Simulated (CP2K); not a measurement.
# WO3F− (SMILES [O]=[W-](=[O])(=[O])[F]) at GFN1-xTB

Aim: the energy difference between two shapes of WO3F− at GFN1-xTB, from 2 runs. 

The results are computed with CP2K 2026.2.

2 further runs of the same task are left out: 1 that didn't finish, 1 set aside as unsound or not needed.

## (1) Starting point

WO3F− has 5 atoms, charge -1, and is taken as a singlet. SMILES: `[O]=[W-](=[O])(=[O])[F]`. Geometry: a GFN2-xTB relaxation, a rough one for these elements and not checked as a minimum.

Bond lengths: W1–O2 1.716 Å, W1–O3 1.716 Å, W1–O4 1.716 Å, W1–F5 1.951 Å. Angles: O2–W1–O3 112.1°, O2–W1–O4 112.1°, O2–W1–F5 106.6°, O3–W1–O4 112.1°, O3–W1–F5 106.7°, O4–W1–F5 106.7°.

## (2) A single-point energy at GFN1-xTB

File qs.inp:

```
&GLOBAL
   PROJECT qs
   RUN_TYPE ENERGY
   PRINT_LEVEL MEDIUM
&END

&FORCE_EVAL
   METHOD Quickstep
   &DFT
      CHARGE -1
      # Quickstep
      &QS
         METHOD XTB
         EPS_DEFAULT 1.0E-10
         &XTB
            GFN_TYPE 1
            CHECK_ATOMIC_CHARGES F
         &END
      &END
      &POISSON
         PERIODIC NONE
         POISSON_SOLVER ANALYTIC
      &END
      # SCF settings
      &SCF
         SCF_GUESS ATOMIC
         EPS_SCF 1.0E-07
         MAX_SCF 100
         ADDED_MOS 2
         &DIAGONALIZATION
            ALGORITHM STANDARD
         &END
         &MIXING
            METHOD DIRECT_P_MIXING
            ALPHA 0.4
         &END
         &SMEAR ON
            METHOD FERMI_DIRAC
            ELECTRONIC_TEMPERATURE [K] 300
         &END
      &END
      # extra output
      &PRINT
         &MOMENTS
            PERIODIC F
            REFERENCE COM
            MAX_MOMENT 1
         &END
         &MO ON
            ENERGIES T
            OCCUPATION_NUMBERS T
            NDIGITS 6
            &EACH
               QS_SCF 0
            &END
            ADD_LAST NUMERIC
         &END
         &HIRSHFELD OFF
         &END
      &END
   &END
   # atoms, cell and kinds
   &SUBSYS
      &CELL
         ABC 10.5 10.9 10.4
         PERIODIC NONE
      &END
      &COORD
         W      4.911195     5.566625     4.673920
         O      4.880085     5.475795     6.387000
         O      6.509195     5.503645     4.052680
         O      4.040855     6.922045     4.083090
         F      3.990805     3.977955     4.013000
      &END
   &END
&END
```

Run with:

```console
$ OMP_NUM_THREADS=1 cp2k.psmp -i qs.inp > qs.out 2>&1
```

The program printed:

```text
CP2K| version string:                                       CP2K version 2026.2
[...]
 GLOBAL| Method name                                                        CP2K
[...]
 GLOBAL| Run type                                                         ENERGY
[...]
                             - Atoms:                                          5
[...]
                             - Spherical basis functions:                     25
[...]
 Number of electrons:                                                         32
[...]
     1 P_Mix/Diag. 0.40E+00    0.0     1.00496984       -21.5395953408 -2.15E+01
[...]
    10 DIIS/Diag.  0.55E-08    0.0     7.7856E-09       -22.0188279198 -3.54E-11
  *** SCF run converged in    10 steps ***
[...]
  Fermi energy:                                                -0.04158643672580
[...]
 TB_DIPOLE| Moment [Debye]         -0.37310329      -0.64215897      -0.27053696
 TB_DIPOLE| Derivative [a.u.]       0.00000000       0.00000000       0.00000000
[...]
 ENERGY| Total FORCE_EVAL ( QS ) energy [hartree]            -22.018827919776172
[...]
```

It took 0.5 s on 1 thread of Arm Neoverse N1, shared host; peak memory 0.15 GiB.

## (3) The distorted shape

File job.inp:

```
&GLOBAL
  PROJECT job
  RUN_TYPE ENERGY
  PRINT_LEVEL MEDIUM
&END GLOBAL
&FORCE_EVAL
  METHOD Quickstep
  &DFT
    CHARGE -1
    &QS
      METHOD XTB
      EPS_DEFAULT 1.0E-10
      &XTB
        GFN_TYPE 1
        CHECK_ATOMIC_CHARGES F
      &END XTB
    &END QS
    &POISSON
      PERIODIC NONE
      POISSON_SOLVER ANALYTIC
    &END POISSON
    ! self-consistent field
    &SCF
      SCF_GUESS ATOMIC
      EPS_SCF 1.0E-07
      MAX_SCF 100
      ADDED_MOS 2
      &DIAGONALIZATION
        ALGORITHM STANDARD
      &END DIAGONALIZATION
      &MIXING
        METHOD DIRECT_P_MIXING
        ALPHA 0.4
      &END MIXING
      &SMEAR ON
        METHOD FERMI_DIRAC
        ELECTRONIC_TEMPERATURE [K] 300
      &END SMEAR
    &END SCF
    ! extra output
    &PRINT
      &MOMENTS
        PERIODIC F
        REFERENCE COM
        MAX_MOMENT 1
      &END MOMENTS
      &MO ON
        ENERGIES T
        OCCUPATION_NUMBERS T
        NDIGITS 6
        &EACH
          QS_SCF 0
        &END EACH
        ADD_LAST NUMERIC
      &END MO
      &HIRSHFELD OFF
      &END HIRSHFELD
    &END PRINT
  &END DFT
  ! atoms, cell and kinds
  &SUBSYS
    ! box in angstrom
    &CELL
      ABC 10.5 10.9 10.3
      PERIODIC NONE
    &END CELL
    &COORD
      W      4.947791     5.532028     4.615088
      O      4.874348     5.458990     6.314144
      O      6.502346     5.483282     3.985856
      O      4.061754     6.915600     4.015817
      F      3.997654     3.984400     3.994312
    &END COORD
  &END SUBSYS
&END FORCE_EVAL
```

Run with:

```console
$ OMP_NUM_THREADS=1 cp2k.psmp -i job.inp > job.out 2>&1
```

The program printed:

```text
CP2K| version string:                                       CP2K version 2026.2
[...]
 GLOBAL| Method name                                                        CP2K
[...]
 GLOBAL| Run type                                                         ENERGY
[...]
                             - Atoms:                                          5
[...]
                             - Spherical basis functions:                     25
[...]
 Number of electrons:                                                         32
[...]
     1 P_Mix/Diag. 0.40E+00    0.0     1.01555460       -21.5455503863 -2.15E+01
[...]
    16 DIIS/Diag.  0.22E-07    0.0     0.00000003       -22.0176515008 -3.91E-14
  *** SCF run converged in    16 steps ***
[...]
  Fermi energy:                                                -0.04112567416390
[...]
 TB_DIPOLE| Moment [Debye]          0.04678237      -1.02946669      -0.26182212
 TB_DIPOLE| Derivative [a.u.]       0.00000000       0.00000000       0.00000000
[...]
 ENERGY| Total FORCE_EVAL ( QS ) energy [hartree]            -22.017651500767855
[...]
```

It took 0.52 s on 1 thread of Arm Neoverse N1, shared host; peak memory 0.15 GiB.

## (4) What came out

Level: GFN1-xTB.

| quantity | value |
| --- | --- |
| first shape: total energy | -22.01883 Eh |
| first shape: HOMO energy | -6.60 eV |
| first shape: LUMO energy | -0.24 eV |
| first shape: HOMO–LUMO gap | 6.36 eV |
| first shape: dispersion energy | -3.40 kJ/mol |
| distorted shape: total energy | -22.01765 Eh |
| distorted shape: HOMO energy | -6.50 eV |
| distorted shape: LUMO energy | -0.24 eV |
| distorted shape: HOMO–LUMO gap | 6.26 eV |
| distorted shape: dispersion energy | -3.41 kJ/mol |
| energy change with the atoms displaced | 0.032 eV |

What this shows: With the atoms displaced the energy rises by 0.03 eV (0.7 kcal/mol). The first shape isn't relaxed at this level, so the change isn't measured from a minimum.
